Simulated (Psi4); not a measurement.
**One shape, several levels: InSiH5 (SMILES [SiH3][InH2])**

We compute a comparison of 4 runs (HF/STO-3G, HF/3-21G, BP86/def2-SVPD, MP2/def2-SVP) of InSiH5. 

Program for the calculation: Psi4 1.11.

## 1. The structure to begin with

InSiH5: 7 atoms, total charge 0, spin state singlet. As SMILES, `[SiH3][InH2]`. The shape is that of a PBE0-D4/def2-TZVP optimisation.

Bond lengths: Si1–In2 2.575 Å, Si1–H3 1.488 Å, Si1–H4 1.491 Å, Si1–H5 1.491 Å, In2–H6 1.729 Å, In2–H7 1.730 Å. Angles: Si1–In2–H6 122.1°, Si1–In2–H7 119.9°, In2–Si1–H3 113.2°, In2–Si1–H4 110.5°, In2–Si1–H5 110.1°, H6–In2–H7 118.0°, H3–Si1–H4 107.8°, H3–Si1–H5 107.7°, H4–Si1–H5 107.3°.

## 2. The energy at HF/STO-3G (run 1)

job.inp reads:

```
memory 1600 mb

molecule mol {
  Si    -0.667100    -0.641500    -0.642100
  In     0.830800     0.837600     0.840500
  H     -2.119900    -0.371100    -0.463600
  H     -0.432000    -2.083300    -0.345900
  H     -0.338000    -0.425500    -2.080000
  H      0.179100     2.062100     1.872000
  H      2.547100     0.621800     0.819100
  symmetry c1
}

set {
  basis STO-3G
  reference rhf
  puream true
  e_convergence 1e-09
  d_convergence 1e-08
  scf_type pk
}

E, wfn = energy('scf', return_wfn=True)
```

The run is started by

```console
psi4 job.inp job.out -n 1
```

job.out:

```text
[...]
  Running in c1 symmetry.
[...]
  Nuclear repulsion =  214.188108754300401
[...]
  Multiplicity = 1
[...]
  Nalpha       = 34
  Nbeta        = 34
[...]
    Number of basis functions: 41
[...]
   @RHF iter   1: -5971.07760683808374   -4.09921e+00   1.30030e-02 ADIIS/DIIS
[...]
   @RHF iter   9: -5971.37788411465317   -3.63798e-12   7.18588e-09 DIIS
[...]
    Orbital Energies [Eh]
    ---------------------
    Doubly Occupied:
       1A   -986.848855     2A   -145.985951     3A   -137.997759
       4A   -137.996227     5A   -137.996161     6A    -67.921921
       7A    -27.674734     8A    -24.694430     9A    -24.689534
      10A    -24.689357    11A    -16.560136    12A    -16.559616
      13A    -16.559438    14A    -16.554354    15A    -16.553868
      16A     -5.910648    17A     -4.218802    18A     -3.935734
      19A     -3.935488    20A     -3.935310    21A     -3.041632
      22A     -3.028322    23A     -3.026291    24A     -0.654733
      25A     -0.541322    26A     -0.534380    27A     -0.532403
      28A     -0.530704    29A     -0.522833    30A     -0.424490
      31A     -0.400721    32A     -0.399424    33A     -0.314653
      34A     -0.264437
[...]
  @RHF Final Energy: -5971.37788411465317
   => Energetics <=
    Nuclear Repulsion Energy =            214.1881087543004014
    One-Electron Energy =               -8700.2626565898626723
    Two-Electron Energy =                2514.6966637209084183
    Total Energy =                      -5971.3778841146540799
[...]
 Multipole Moments:
 ------------------------------------------------------------------------------------
     Multipole            Electronic (a.u.)      Nuclear  (a.u.)        Total (a.u.)
 ------------------------------------------------------------------------------------
 L = 1.  Multiply by 2.5417464519 to convert [e a0] to [Debye]
 Dipole X            :          7.6793438           -7.6024862            0.0768575
 Dipole Y            :          7.7421976           -7.6292709            0.1129268
 Dipole Z            :          7.7690706           -7.6539429            0.1151278
 Magnitude           :                                                    0.1786447
[...]
```

Run time: 2.8 s. Hardware: 1 thread of Intel Xeon Platinum 8488C (Sapphire Rapids), shared host; peak memory 0.18 GiB.

## 3. Energy and gradient at HF/3-21G (run 2)

h5insi.xyz reads:

```xyz
7
H5InSi
Si    -0.667100    -0.641500    -0.642100
In     0.830800     0.837600     0.840500
H     -2.119900    -0.371100    -0.463600
H     -0.432000    -2.083300    -0.345900
H     -0.338000    -0.425500    -2.080000
H      0.179100     2.062100     1.872000
H      2.547100     0.621800     0.819100
```

h5insi.py reads:

```python
import psi4

psi4.set_memory(1600000000)
psi4.set_num_threads(1)
psi4.core.set_output_file('h5insi.out', False)

with open('h5insi.xyz') as f:
    atoms = ''.join(f.readlines()[2:])
geom = psi4.geometry('0 1\n' + atoms + 'symmetry c1\nno_reorient\nno_com')

psi4.set_options(dict(basis='3-21G', puream=True, e_convergence=1e-09, d_convergence=1e-08, scf_type='pk'))

e, wfn = psi4.gradient("hf", molecule=geom, return_wfn=True)
psi4.oeprop(wfn, "MULLIKEN_CHARGES", "LOWDIN_CHARGES", "MAYER_INDICES", title="HF")
print('gradient / Eh bohr^-1')
print(e.np.round(6))
print(f'energy = {wfn.energy():.10f} Eh')
```

The run is started by

```console
python h5insi.py
```

h5insi.out, shortened:

```text
[...]
  Running in c1 symmetry.
[...]
  Nuclear repulsion =  214.188108754300430
[...]
  Multiplicity = 1
[...]
  Nalpha       = 34
  Nbeta        = 34
[...]
    Number of basis functions: 54
[...]
   @RHF iter   1: -6004.66222963283417   -3.56580e+00   1.08908e-02 DIIS/ADIIS
[...]
   @RHF iter   9: -6004.98540415142361   -1.81899e-11   7.42367e-09 DIIS
[...]
  @RHF Final Energy: -6004.98540415142361
   => Energetics <=
    Nuclear Repulsion Energy =            214.1881087543004298
    One-Electron Energy =               -8722.7912410606368212
    Two-Electron Energy =                2503.6177281549125837
    Total Energy =                      -6004.9854041514236087
[...]
 Multipole Moments:
 ------------------------------------------------------------------------------------
     Multipole            Electronic (a.u.)      Nuclear  (a.u.)        Total (a.u.)
 ------------------------------------------------------------------------------------
 L = 1.  Multiply by 2.5417464519 to convert [e a0] to [Debye]
 Dipole X            :        -58.8427245           58.9709824            0.1282580
 Dipole Y            :        -60.0682907           60.2168789            0.1485882
 Dipole Z            :        -60.3148933           60.4649999            0.1501066
 Magnitude           :                                                    0.2471043
[...]
  -Total Gradient:
     Atom            X                  Y                   Z
    ------   -----------------  -----------------  -----------------
       1        0.005780005399     0.006093933665     0.006123375155
       2       -0.001006343972    -0.001294004684    -0.001379955603
       3        0.001211867483     0.000072272402     0.000107494580
       4        0.000403153907     0.001555036623     0.000114978131
       5        0.000333168696     0.000208353375     0.001639622684
       6        0.004968394463    -0.008416984482    -0.007036288480
       7       -0.011690246788     0.001781392763     0.000430774320
[...]
  Mulliken Charges: (a.u.)
   Center  Symbol    Alpha    Beta     Spin     Total
       1    SI     6.92060  6.92060  0.00000  0.15881
       2    IN    24.11475 24.11475  0.00000  0.77050
[...]
```

On the terminal:

```text
gradient / Eh bohr^-1
[[ 5.780e-03  6.094e-03  6.123e-03]
 [-1.006e-03 -1.294e-03 -1.380e-03]
 [ 1.212e-03  7.200e-05  1.070e-04]
 [ 4.030e-04  1.555e-03  1.150e-04]
 [ 3.330e-04  2.080e-04  1.640e-03]
 [ 4.968e-03 -8.417e-03 -7.036e-03]
 [-1.169e-02  1.781e-03  4.310e-04]]
energy = -6004.9854041514 Eh
```

It took 3.3 s on 1 thread of Intel Xeon Platinum 8488C (Sapphire Rapids), shared host; peak memory 0.2 GiB.

Run 3 isn't shown in full; the table further down has it.

## 4. The energy at MP2/def2-SVP (core potential) (run 4)

h5insi.xyz is that of step 3.

calc.py reads:

```python
import psi4

psi4.set_memory(1600000000)
psi4.set_num_threads(1)
psi4.set_output_file('output.dat', False)

with open('h5insi.xyz') as f:
    atoms = ''.join(f.readlines()[2:])
mol = psi4.geometry('0 1\n' + atoms + 'symmetry c1\nno_reorient\nno_com')

psi4.set_options({
    'puream': True,
    'e_convergence': 1e-09,
    'd_convergence': 1e-08,
    'scf_type': 'pk',
    'num_frozen_docc': 9,
    'mp2_type': 'conv',
})

energy_value = psi4.energy('mp2/def2-SVP', molecule=mol)
print('E =', round(energy_value, 9))
```

The run is started by

```console
python calc.py
```

output.dat:

```text
[...]
    !!!  WARNING: ECP capability is in beta. Please check occupations closely.  !!!
[...]
  Running in c1 symmetry.
[...]
  Nuclear repulsion =  103.451878183438453
[...]
  Multiplicity = 1
[...]
  Nalpha       = 20
  Nbeta        = 20
[...]
    Number of basis functions: 69
[...]
   @RHF iter   1:  -480.88960650320490   -1.47020e+00   2.68823e-03 ADIIS/DIIS
[...]
   @RHF iter  10:  -480.92239911041406   -1.59162e-12   3.39470e-09 DIIS
[...]
    Orbital Energies [Eh]
    ---------------------
    Doubly Occupied:
       1A    -68.747684     2A     -6.120625     3A     -5.388835
       4A     -4.230588     5A     -4.230544     6A     -4.230422
       7A     -3.649731     8A     -3.640492     9A     -3.639827
      10A     -1.036670    11A     -1.030100    12A     -1.028997
      13A     -1.025992    14A     -1.023418    15A     -0.712112
      16A     -0.543500    17A     -0.479791    18A     -0.479069
      19A     -0.403091    20A     -0.357334
[...]
  @RHF Final Energy:  -480.92239911041406
   => Energetics <=
    Nuclear Repulsion Energy =            103.4518781834384527
    One-Electron Energy =                -944.7509074609288291
    Two-Electron Energy =                 360.3766301670763141
    Total Energy =                       -480.9223991104140623
[...]
 Multipole Moments:
 ------------------------------------------------------------------------------------
     Multipole            Electronic (a.u.)      Nuclear  (a.u.)        Total (a.u.)
 ------------------------------------------------------------------------------------
 L = 1.  Multiply by 2.5417464519 to convert [e a0] to [Debye]
 Dipole X            :        -14.9855179           15.0114174            0.0258996
 Dipole Y            :        -15.8430686           15.8975100            0.0544414
 Dipole Z            :        -15.9357943           15.9921853            0.0563910
 Magnitude           :                                                    0.0825506
[...]
	SCS-MP2 Total Energy (a.u.)        :  -481.13272978378950
	SOS-MP2 Total Energy (a.u.)        :  -481.12213731486941
	SCSN-MP2 Total Energy (a.u.)       :  -480.97832734631231
[...]
	SOS-PI-MP2 Total Energy (a.u.)     :  -481.15542701561196
[...]
	MP2 Total Energy (a.u.)            :  -481.12062502088719
[...]
```

On the terminal:

```text
E = -481.120625021
```

Run time: 4.2 s. Hardware: 1 thread of Intel Xeon Platinum 8488C (Sapphire Rapids), shared host; peak memory 0.27 GiB.

## 5. The series

```
run                            level      task  core potential  frozen core orbitals   energy (Eh)  dipole moment (D)  HOMO energy (eV)  LUMO energy (eV)  wall time
  1                        HF/STO-3G    energy            none                     0  -5971.377884               0.45             -7.20              5.46      2.8 s
  2                         HF/3-21G  gradient            none                     0  -6004.985404               0.63             -9.70              0.42      3.3 s
  3  BP86/def2-SVPD (core potential)  gradient            def2                     0   -482.644235               0.05             -6.49             -2.96       22 s
  4    MP2/def2-SVP (core potential)    energy            def2                     9   -481.120625                  –             -9.72              0.44      4.2 s
```

## 6. What came out

| quantity | value |
| --- | --- |
| run 4: total energy | -481.12063 Eh |
| run 4: HOMO energy (Hartree–Fock orbitals) | -9.72 eV |
| run 4: LUMO energy (Hartree–Fock orbitals) | 0.44 eV |
| run 4: HOMO–LUMO gap (Hartree–Fock orbitals) | 10.17 eV |
| run 4: correlation energy (9 core orbitals frozen) | -198.2 mEh |

Among the runs that give it from their own density at one geometry, the dipole moment runs from 0.05 D (BP86/def2-SVPD) to 0.63 D (HF/3-21G). The two ends differ in method and basis and treatment of relativity. Among the like runs compared (one geometry, species and surroundings), the HOMO–LUMO gap runs from 3.53 eV (BP86/def2-SVPD) to 12.66 eV (HF/STO-3G). Some runs of one species differ in core potentials or relativity; totals across that change don't compare. In run 1 the basis is minimal, so dipoles, gaps and forces are rough. In runs 1, 2 relativity is left out where basis or elements ask for it. All runs together took 32 s, the longest 22 s.
